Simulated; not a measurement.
# Sc2GaN2: from a guess to a relaxed structure, part 3 of 3

Where does this trial cell of Sc2GaN2 go when cell and atoms are let free?

DFT PBE, scalar-relativistic, plane waves, PAW. Earlier steps stand in the parts before.

## (5) Spin check on a coarse mesh

The input, input.yaml:

```yaml
crystal:
  lattice:
    - [4.1677350156, 0.0, 0.0]
    - [0.0, 4.1677350156, 0.0]
    - [0.0, 0.0, 7.7764627906]
  atoms:
    - { symbol: Sc, position: [0.5, 0.5, 0.5] }
    - { symbol: Sc, position: [0.5, 0.5, 0.0] }
    - { symbol: Ga, position: [0.0, 0.0, 0.0] }
    - { symbol: "N", position: [0.5, 0.5, 0.252131779], spin: 1.0 }
    - { symbol: "N", position: [0.5, 0.5, 0.747868221], spin: 1.0 }
basis:
  ecutwfc: 420
kpoints:
  mp_grid: { grid: [4, 4, 2] }
hamiltonian:
  xc: pbe
scf:
  occupations: { method: gaussian, width: 0.1 }
  lower_state_search: "off"
output:
  forces: true
  stress: true
  eigenvalues: true
  populations: true
magnetization:
  spin_polarized: true
```

Launch:

```
> dft run input.yaml --threads 1 --pin off --max-ram 2560MiB --backend cpu --events-out ev --progress --plain --runs-dir out
```

The program printed (excerpt; [...] marks lines left out):

```text
[...]
SCF converged after 32 iterations
Magnetization: 0.4495 μB (22.7247 up, 22.2753 down)
Absolute magnetization: 0.4643 μB (∫|ρ↑−ρ↓|, with the PAW one-centre terms)
Spin contamination: 0.0201 ħ² per cell (⟨S²⟩ above its minimum at these occupations)
[...]
        0.000000      -0.044687       0.000000
        0.000000       0.000000      -1.635562
  P = ⅓ Tr σ = -0.5750 GPa (-5.750 kbar)
--- Band table (eV; the first three rows and the last of 24) ---
[...]
--- Löwdin populations: 5 sites ---
  site symbol       q [e]    m [muB]
     0     Sc     10.0314     0.0278
     1     Sc     10.1668     0.0103
     2     Ga     13.1701     0.0213
     3      N      5.7357     0.1935
     4      N      5.7357     0.1935
  spilling = 0.003561 (of n_electrons = 45.000000)
```

Wall time 9.8 s (1 thread of Intel Xeon Gold 6455B (Sapphire Rapids), shared host); peak memory 0.46 GiB.

Per atom:

```tsv
atom	moment in the atom's sphere (μB)	Löwdin electrons
Sc1	0.01	10.03
Sc2	0.01	10.17
Ga3	0.01	13.17
N4	0.14	5.74
N5	0.14	5.74
```

The Löwdin counts miss 0.16 of the 45 electrons, which the atomic orbitals do not span, so they are no charges.

The same cell is solved with trial moments on N. The largest site moment that stays is 0.14 μB and the cell's total 0.45 μB. The workflow keeps spin only above 0.25 μB on a site, so the next run goes without spin, although a moment survived, so a magnetic state may lie a little lower.

## (6) Full relaxation

The end of the coarse run is made exact in the group found at a tolerance of 0.06 Å and reduced to its primitive cell.

The input, input.yaml:

```yaml
crystal:
  lattice:
    - [4.1677350156, 0.0, 0.0]
    - [0.0, 4.1677350156, 0.0]
    - [0.0, 0.0, 7.7764627906]
  atoms:
    - { symbol: Sc, position: [0.5, 0.5, 0.5] }
    - { symbol: Sc, position: [0.5, 0.5, 0.0] }
    - { symbol: Ga, position: [0.0, 0.0, 0.0] }
    - { symbol: "N", position: [0.5, 0.5, 0.252131779] }
    - { symbol: "N", position: [0.5, 0.5, 0.747868221] }
basis:
  ecutwfc: 420
kpoints:
  mp_grid: { grid: [10, 10, 6] }
hamiltonian:
  xc: pbe
scf:
  occupations: { method: gaussian, width: 0.1 }
output:
  forces: true
  stress: true
  eigenvalues: true
relax:
  adjacent_minimum: "off"
  f_tol: 0.01
  max_steps: 80
  cell: { stress_tol: 0.05 }
```

Launch:

```
> dft run input.yaml --threads 1 --pin off --max-ram 2560MiB --backend cpu --events-out ev --progress --plain --runs-dir out
```

The program printed (excerpt; [...] marks lines left out):

```text
Warning: RAYON_NUM_THREADS=1 ignored (pool sized by the plan → 1); use --threads N
[...]
Pseudopotentials: kind: paw
Pseudopotential: Sc, paw, valence charge 11, recommended cutoff 420 eV (normal), Sc.paw
Pseudopotential: Ga, paw, valence charge 13, recommended cutoff 420 eV (normal), Ga.paw
Pseudopotential: N, paw, valence charge 5, recommended cutoff 420 eV (normal), N.paw
Functional definition: PBE
[...]
Crystal: 5 atoms, lattice volume = 135.077 Å³
[...]
  cell:  # Å, volume = 134.7420 Å³
    - [4.166000596130919, 6.11091890532639e-37, 0.0]
    - [6.11091890532639e-37, 4.166000596130919, 0.0]
    - [0.0, 0.0, 7.7636227665603785]
  atoms:
    - { symbol: Sc, position: [0.5, 0.5, 0.5] }
    - { symbol: Sc, position: [0.5, 0.5, 0.0] }
    - { symbol: Ga, position: [-1.2094146478744692e-36, 4.738378284582807e-38, 0.0] }
    - { symbol: N, position: [0.5, 0.5, 0.25241666677177227] }
    - { symbol: N, position: [0.5, 0.5, 0.7475833332282279] }
```

It took 43 s on 1 thread of Intel Xeon Gold 6455B (Sapphire Rapids), shared host; peak memory 0.61 GiB.

Step by step:

```
step  energy from step 1 (eV/cell)  largest force component (eV/Å)  pressure (GPa)  volume (Å³)
   1                        0.0000                          0.0820           -0.19       135.08
   2                       -0.0007                          0.0269           -0.07       134.83
   3                       -0.0009                          0.0001            0.00       134.74
   4                       -0.0006                          0.0002            0.00       134.74
```

Step 1 is the start. Step 4 repeats the geometry before it on a plane-wave basis chosen anew for that cell, so its energy need not be comparable with the rows above.

|  | before | after | change |
| --- | --- | --- | --- |
| a (Å) | 4.168 | 4.166 | 0.0 % |
| b (Å) | 4.168 | 4.166 | 0.0 % |
| c (Å) | 7.776 | 7.764 | -0.2 % |
| volume (Å³/atom) | 27.02 | 26.95 | -0.2 % |
| shortest distance (Å) | 1.928 | 1.922 | -0.3 % |
| space group (0.01 Å) | P4/mmm | P4/mmm | same |

The run keeps the 16 symmetry operations of the start, so it could not have lowered the symmetry.

## (7) Changed: mp_grid.shift [0.5, 0.5, 0.5], pseudopotentials.kind nc, ecutwfc left out

The input, input.yaml:

```yaml
crystal:
  lattice:
    - [4.1660005961, 0.0, 0.0]
    - [0.0, 4.1660005961, 0.0]
    - [0.0, 0.0, 7.7636227666]
  atoms:
    - { symbol: Sc, position: [0.5, 0.5, 0.5] }
    - { symbol: Sc, position: [0.5, 0.5, 0.0] }
    - { symbol: Ga, position: [0.0, 0.0, 0.0] }
    - { symbol: "N", position: [0.5, 0.5, 0.2524166668] }
    - { symbol: "N", position: [0.5, 0.5, 0.7475833332] }
kpoints:
  mp_grid: { grid: [10, 10, 6], shift: [0.5, 0.5, 0.5] }
hamiltonian:
  xc: pbe
  pseudopotentials: { kind: nc }
scf:
  occupations: { method: gaussian, width: 0.1 }
output:
  forces: true
  eigenvalues: true
  stress: true
```

Launch:

```
> dft run input.yaml --threads 1 --pin off --max-ram 2560MiB --backend cpu --events-out ev --progress --plain --runs-dir out
```

The program printed (excerpt; [...] marks lines left out):

```text
Warning: RAYON_NUM_THREADS=1 ignored (pool sized by the plan → 1); use --threads N
[...]
Pseudopotentials: kind: nc
Pseudopotential: Sc, nc, valence charge 11, recommended cutoff 1061.244064 eV (normal), Sc.nc.paw (PseudoDojo's, or run here from an input of PseudoDojo's: the run reads no file of this project's for it)
Pseudopotential: Ga, nc, valence charge 13, recommended cutoff 1088.45545 eV (normal), Ga.nc.paw
[...]
  atom   2  Sc     0.00000000     0.00000000     0.00000000
  atom   3  Ga     0.00000000     0.00000000     0.00000000
  atom   4  N      0.00000000     0.00000000     0.02517457
  atom   5  N      0.00000000     0.00000000    -0.02517457
[...]
--- Stress (GPa, compression-positive) ---
        0.032512       0.000000       0.000000
        0.000000       0.032512       0.000000
        0.000000       0.000000      -0.439382
  P = ⅓ Tr σ = -0.1248 GPa (-1.248 kbar)
--- Band table (eV; the first three rows and the last of 45) ---
[...]
```

Wall time 27 s (1 thread of Intel Xeon Gold 6455B (Sapphire Rapids), shared host); peak memory 0.88 GiB.

```tsv
run	ending	energy change	pressure (GPa)	gap (eV)	force (eV/Å)	cycles	time
step 6	converged	-	0.0	0.00	0.00	-	43 s
variant	converged	not comparable	-0.1	0.00	0.03	12	27 s
```

A change of potentials puts the total energy on another scale; the largest force goes from 0.00 to 0.03 eV/Å. The k-point mesh and cutoff changed too.

## (8) Summary of results

What follows sums up all 3 parts. Changes of volume or cell count from the first structure of part 1.

| quantity | value |
| --- | --- |
| symmetry at the end (tolerance 0.05 Å) | space group P4/mmm (No. 123) |
| conventional cell | a = 4.166 Å, b = 4.166 Å, c = 7.764 Å, α = 90.00°, β = 90.00°, γ = 90.00° |
| volume | 26.95 Å³/atom |
| energy over the elements (uncorrected; H, N, O, F and Cl as molecules) | +0.45 eV/atom |
| gap on the mesh | none (metal) |

In words: The space group P4/mmm (No. 123) is kept, and the volume per atom grows by 161.7 % from the first guess. With a positive formation energy it can't be a ground state. No finished test with a distortion of lower symmetry is shown, so the end may be a saddle point. Some metallic runs here have no spin polarisation while others do; where cell and settings agree, the difference is what magnetism gains. Where forces pass 15 eV/Å atoms stand far too close, the PAW spheres overlap strongly and those numbers are rough. Other magnetic orders were not searched.
